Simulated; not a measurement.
# MoSe (zincblende): the equilibrium volume

Aim: the volume at which the pressure of MoSe (zincblende) vanishes. This structure was made by substitution into a known type, so it needn't be the compound's stable form.

Computed with an electronic-structure code (DFT PBE, scalar-relativistic, plane waves, PAW, unless a step's input says otherwise).

1 further run of the same task is left out (set aside as unsound or not needed). Runs told in other sessions of the task aren't counted.

### 1 Starting point

The structure is cubic, space group F-43m (No. 216). The conventional cell has a = 5.796 Å, b = 5.796 Å, c = 5.796 Å, α = 90.00°, β = 90.00°, γ = 90.00°. Mo (site symmetry -43m) has 4 Se at 2.51 Å in its first shell of neighbours. Around Se (site symmetry -43m) lie 4 Mo at 2.51 Å.

As a file:

```cif
data_structure
_symmetry_space_group_name_H-M 'F-43m'
_symmetry_Int_Tables_number 216
_cell_length_a 5.7961
_cell_length_b 5.7961
_cell_length_c 5.7961
_cell_angle_alpha 90.000
_cell_angle_beta 90.000
_cell_angle_gamma 90.000
_cell_volume 194.72
loop_
_atom_site_label
_atom_site_type_symbol
_atom_site_symmetry_multiplicity
_atom_site_Wyckoff_symbol
_atom_site_fract_x
_atom_site_fract_y
_atom_site_fract_z
_atom_site_occupancy
Mo1 Mo 4 a 0.00000 0.00000 0.00000 1
Se1 Se 4 d 0.25000 0.25000 0.75000 1
```

The moments start at Mo 3.00 μB.

### 2 At the starting volume

The input, input.yaml:

```yaml
crystal:
  lattice:
    - [0.0, 2.8980674112, 2.8980674112]
    - [2.8980674112, 0.0, 2.8980674112]
    - [2.8980674112, 2.8980674112, 0.0]
  atoms:
    - { symbol: Mo, position: [0.0, 0.0, 0.0], spin: 3.0 }
    - { symbol: Se, position: [0.25, 0.25, 0.25] }
basis:
  ecutwfc: 420
  ecutrho_ratio: 4
kpoints:
  mp_grid: { grid: [10, 10, 10] }
hamiltonian:
  xc: pbe
scf:
  occupations: { method: gaussian, width: 0.05 }
output:
  forces: true
  stress: true
  eigenvalues: true
  populations: true
magnetization:
  spin_polarized: true
```

Started as:

```sh
$ dft run input.yaml --threads 2 --pin off --max-ram 2662MiB --backend cpu --events-out ev --progress --plain --runs-dir out
```

The program printed, shortened:

```text
Warning: RAYON_NUM_THREADS=2 ignored (pool sized by the plan → 2); use --threads N
[...]
Pseudopotentials: kind: paw
Pseudopotential: Mo, paw, valence charge 14, recommended cutoff 420 eV (normal), Mo.paw
Pseudopotential: Se, paw, valence charge 16, recommended cutoff 420 eV (normal), Se.paw
Functional definition: PBE
[...]
Crystal: 2 atoms, lattice volume = 48.681 Å³
Basis set: ecut = 420 eV, 941 PW (Γ), exchange–correlation on 60×60×60 points (8 copies of the dense FFT grid, shifted against one another)
Bands: 21, of which v1, the nominal top of the filled ones, is band 15 counted from 1 (14 counted from 0)
Symmetry: 24 space group operations
Space group: F-43m (ITA 216), of the structure as read, at distance tolerance 3.7e-5 Å
Magnetic group: BNS 216.74 (UNI 1576), of the structure as read, at distance tolerance 3.7e-5 Å
k-points: 47 of 1000 (time reversal used)
[...]
Starting moments: Σ|m| = 3 μB on 1 of 2 sites
[...]
SCF iter   1: F=—  HF=-10424.708361 eV  |F-HF|=—  |Δ(HF+E_count)|=         —  Δρ=5.37e-2 (↑5.37e-2 ↓2.49e-2)  dr2=1.51e0  dr2_m=5.26e-1  M=1.441 μB ∫|m|=1.539 μB  β_m=0.30  ethr=3.10e-3  ⟨swp⟩=6.0  Hψ=8962  notcnv=0
[...]
spin=Collinear: Kerker preconditioning applied to the charge; magnetization (m = ρ↑ − ρ↓) channel mixes plain (no charge-response kernel on spin).
[...]
Starting moments: Σ|m| = 3 μB on 1 of 2 sites; this step starts from the density that it was given
[...]
spin=Collinear: Kerker preconditioning applied to the charge; magnetization (m = ρ↑ − ρ↓) channel mixes plain (no charge-response kernel on spin).
[...]
SCF iter   3: F=—  HF=-10424.102498 eV  |F-HF|=—  |Δ(HF+E_count)|=   4.88e-2  Δρ=2.19e-4 (↑1.72e-4 ↓2.19e-4)  dr2=5.48e-6  dr2_m=1.59e-5  M=1.277 μB ∫|m|=1.350 μB  ethr=3.33e-6  ⟨swp⟩=1.0  Hψ=4699  notcnv=0
an SCF towards the filling of the open d shells in which the orbitals that avoid the neighbouring atoms hold both spins ahead of the others, with the run's symmetry operations kept, reached no lower state that the run goes on to. This is no proof of a minimum
SCF converged after 10 iterations
Magnetization: 1.2777 μB (15.6389 up, 14.3611 down)
Absolute magnetization: 1.3501 μB (∫|ρ↑−ρ↓|, with the PAW one-centre terms)
Spin contamination: 0.0142 ħ² per cell (⟨S²⟩ above its minimum at these occupations)
Per-site moments (μB) at R_I (Å): [(0.9198763385901783, 1.0352924999913387), (-0.01804042641588613, 1.0352924999913387)]
Free energy (F): -10424.102525 eV
[...]
E sigma→0 (E₀):  -10424.101053 eV
Entropy (-TS):   -0.002945 eV (-1.472 meV/atom)
Fermi energy:    10.772891 eV
[...]
--- Forces (eV/Å), atoms counted from 1 ---
  atom   1  Mo     0.00000000    -0.00000000     0.00000000
  atom   2  Se    -0.00000000     0.00000000     0.00000000
[...]
--- Stress (GPa, compression-positive) ---
       -5.315241      -0.000000       0.000000
        0.000000      -5.315241      -0.000000
        0.000000      -0.000000      -5.315241
  P = ⅓ Tr σ = -5.3152 GPa (-53.152 kbar)
--- Band table (eV; the first three rows and the last of 94) ---
[... band rows left out ...]
[...]
--- Löwdin populations: 2 sites ---
  site symbol       q [e]    m [muB]
     0     Mo     13.8460     1.3000
     1     Se     16.0038    -0.0459
  spilling = 0.005007 (of n_electrons = 30.000000)
```

It took 13 s on 2 threads of Arm Neoverse V2, shared host; peak memory 0.53 GiB.

Result: volume 24.340 Å³/atom, pressure -5.32 GPa, a metal on this mesh, spin moments in the atoms' spheres Mo 0.92 μB.

### 3 Next volume: 23.478 Å³/atom

The input, input.yaml:

```yaml
crystal:
  lattice:
    - [0.0, 2.8634239856, 2.8634239856]
    - [2.8634239856, 0.0, 2.8634239856]
    - [2.8634239856, 2.8634239856, 0.0]
  atoms:
    - { symbol: Mo, position: [0.0, 0.0, 0.0], spin: 1.01 }
    - { symbol: Se, position: [0.25, 0.25, 0.25] }
basis:
  ecutwfc: 420
  ecutrho_ratio: 4
kpoints:
  mp_grid: { grid: [10, 10, 10] }
hamiltonian:
  xc: pbe
scf:
  occupations: { method: gaussian, width: 0.05 }
output:
  forces: true
  stress: true
  eigenvalues: true
  populations: true
magnetization:
  spin_polarized: true
```

Started as:

```sh
$ dft run input.yaml --threads 2 --pin off --max-ram 2662MiB --backend cpu --events-out ev --progress --plain --runs-dir out
```

The program printed, shortened:

```text
Warning: RAYON_NUM_THREADS=2 ignored (pool sized by the plan → 2); use --threads N
[...]
Pseudopotentials: kind: paw
Pseudopotential: Mo, paw, valence charge 14, recommended cutoff 420 eV (normal), Mo.paw
Pseudopotential: Se, paw, valence charge 16, recommended cutoff 420 eV (normal), Se.paw
Functional definition: PBE
[...]
Crystal: 2 atoms, lattice volume = 46.956 Å³
Basis set: ecut = 420 eV, 941 PW (Γ), exchange–correlation on 60×60×60 points (8 copies of the dense FFT grid, shifted against one another)
Bands: 20, of which v1, the nominal top of the filled ones, is band 15 counted from 1 (14 counted from 0)
Symmetry: 24 space group operations
Space group: F-43m (ITA 216), of the structure as read, at distance tolerance 3.6e-5 Å
Magnetic group: BNS 216.74 (UNI 1576), of the structure as read, at distance tolerance 3.6e-5 Å
k-points: 47 of 1000 (time reversal used)
[...]
Free energy (F): -10424.144007 eV
[...]
E sigma→0 (E₀):  -10424.142295 eV
Entropy (-TS):   -0.003424 eV (-1.712 meV/atom)
Fermi energy:    11.288423 eV
[...]
--- Forces (eV/Å), atoms counted from 1 ---
  atom   1  Mo     0.00000000    -0.00000000     0.00000000
  atom   2  Se    -0.00000000     0.00000000    -0.00000000
[...]
--- Stress (GPa, compression-positive) ---
       -2.302377       0.000000       0.000000
       -0.000000      -2.302377      -0.000000
        0.000000      -0.000000      -2.302377
  P = ⅓ Tr σ = -2.3024 GPa (-23.024 kbar)
--- Band table (eV; the first three rows and the last of 94) ---
  k-point 0 ↑: bands = ["-49.9750", "-37.4023", "-37.4023", "-37.4023", "-37.3912", "-37.3912", "-24.1398", "-24.1398", "-24.1398", "-3.3689", "6.3728", "6.3728", "6.3728", "10.1898", "10.1898", "12.3014", "15.1054", "15.1054", "15.1054", "18.5096"]
[...]
--- Löwdin populations: 2 sites ---
  site symbol       q [e]    m [muB]
     0     Mo     13.8781     1.2643
     1     Se     15.9695    -0.0397
  spilling = 0.005079 (of n_electrons = 30.000000)
```

Wall time 15 s (2 threads of Arm Neoverse V2, shared host); peak memory 0.51 GiB.

Result: volume 23.478 Å³/atom, pressure -2.30 GPa, metallic, spin moments in the atoms' spheres Mo 0.88 μB.

### 4 Stepping to 22.919 Å³/atom

The input, input.yaml:

```yaml
crystal:
  lattice:
    - [0.0, 2.840519146, 2.840519146]
    - [2.840519146, 0.0, 2.840519146]
    - [2.840519146, 2.840519146, 0.0]
  atoms:
    - { symbol: Mo, position: [0.0, 0.0, 0.0], spin: 0.97 }
    - { symbol: Se, position: [0.25, 0.25, 0.25] }
basis:
  ecutwfc: 420
  ecutrho_ratio: 4
kpoints:
  mp_grid: { grid: [10, 10, 10] }
hamiltonian:
  xc: pbe
scf:
  occupations: { method: gaussian, width: 0.05 }
output:
  forces: true
  stress: true
  eigenvalues: true
  populations: true
magnetization:
  spin_polarized: true
```

Started as:

```sh
$ dft run input.yaml --threads 2 --pin off --max-ram 2662MiB --backend cpu --events-out ev --progress --plain --runs-dir out
```

The program printed, shortened:

```text
Warning: RAYON_NUM_THREADS=2 ignored (pool sized by the plan → 2); use --threads N
[...]
Pseudopotentials: kind: paw
Pseudopotential: Mo, paw, valence charge 14, recommended cutoff 420 eV (normal), Mo.paw
Pseudopotential: Se, paw, valence charge 16, recommended cutoff 420 eV (normal), Se.paw
Functional definition: PBE
[...]
Crystal: 2 atoms, lattice volume = 45.838 Å³
Basis set: ecut = 420 eV, 893 PW (Γ), exchange–correlation on 54×54×54 points (8 copies of the dense FFT grid, shifted against one another)
Bands: 20, of which v1, the nominal top of the filled ones, is band 15 counted from 1 (14 counted from 0)
Symmetry: 24 space group operations
Space group: F-43m (ITA 216), of the structure as read, at distance tolerance 3.6e-5 Å
Magnetic group: BNS 216.74 (UNI 1576), of the structure as read, at distance tolerance 3.6e-5 Å
k-points: 47 of 1000 (time reversal used)
[...]
Free energy (F): -10424.152524 eV
[...]
E sigma→0 (E₀):  -10424.150650 eV
Entropy (-TS):   -0.003748 eV (-1.874 meV/atom)
Fermi energy:    11.641835 eV
[...]
--- Forces (eV/Å), atoms counted from 1 ---
  atom   1  Mo     0.00000000    -0.00000000    -0.00000000
  atom   2  Se    -0.00000000     0.00000000     0.00000000
[...]
--- Stress (GPa, compression-positive) ---
       -0.094094      -0.000000       0.000000
        0.000000      -0.094094      -0.000000
        0.000000      -0.000000      -0.094094
  P = ⅓ Tr σ = -0.0941 GPa (-0.941 kbar)
--- Band table (eV; the first three rows and the last of 94) ---
  k-point 0 ↑: bands = ["-49.5530", "-37.0584", "-37.0584", "-37.0584", "-37.0463", "-37.0463", "-23.7243", "-23.7243", "-23.7243", "-3.0999", "6.6576", "6.6576", "6.6576", "10.5713", "10.5713", "12.7457", "15.6251", "15.6251", "15.6251", "19.0082"]
[...]
--- Löwdin populations: 2 sites ---
  site symbol       q [e]    m [muB]
     0     Mo     13.9055     1.1943
     1     Se     15.9420    -0.0386
  spilling = 0.005082 (of n_electrons = 30.000000)
```

Run time: 5.8 s. Hardware: 2 threads of Arm Neoverse V2, shared host; peak memory 0.39 GiB.

In short: volume 22.919 Å³/atom, pressure -0.09 GPa, metallic, spin moments in the atoms' spheres Mo 0.83 μB.

### 5 The volume search in one table

| step | level | mesh | relaxed | volume (Å³/atom) | pressure (GPa) |
| --- | --- | --- | --- | --- | --- |
| 2 | PBE | 10×10×10 | nothing | 24.340 | -5.32 |
| 3 | PBE | 10×10×10 | nothing | 23.478 | -2.30 |
| 4 | PBE | 10×10×10 | nothing | 22.919 | -0.09 |

The cell before and after:

| cell as typed | before | after | change |
| --- | --- | --- | --- |
| a (Å) | 4.098 | 4.017 | -2.0 % |
| b (Å) | 4.098 | 4.017 | -2.0 % |
| c (Å) | 4.098 | 4.017 | -2.0 % |
| volume (Å³/atom) | 24.340 | 22.919 | -5.8 % |
| shortest distance (Å) | 2.510 | 2.460 | -2.0 % |
| space group | F-43m | F-43m | same |

### 6 Results

```
               quantity                                                                      value
                 volume                                                             22.919 Å³/atom
               pressure                                                                  -0.09 GPa
      conventional cell  a = 5.681 Å, b = 5.681 Å, c = 5.681 Å, α = 90.00°, β = 90.00°, γ = 90.00°
        gap on the mesh                                                               none (metal)
spin moments in spheres                                                                 Mo 0.83 μB
```

In words: Over the 3 runs shown the cell moved from 24.34 to 22.92 Å³/atom, a change of -5.8 %, where the pressure is zero within 0.09 GPa.
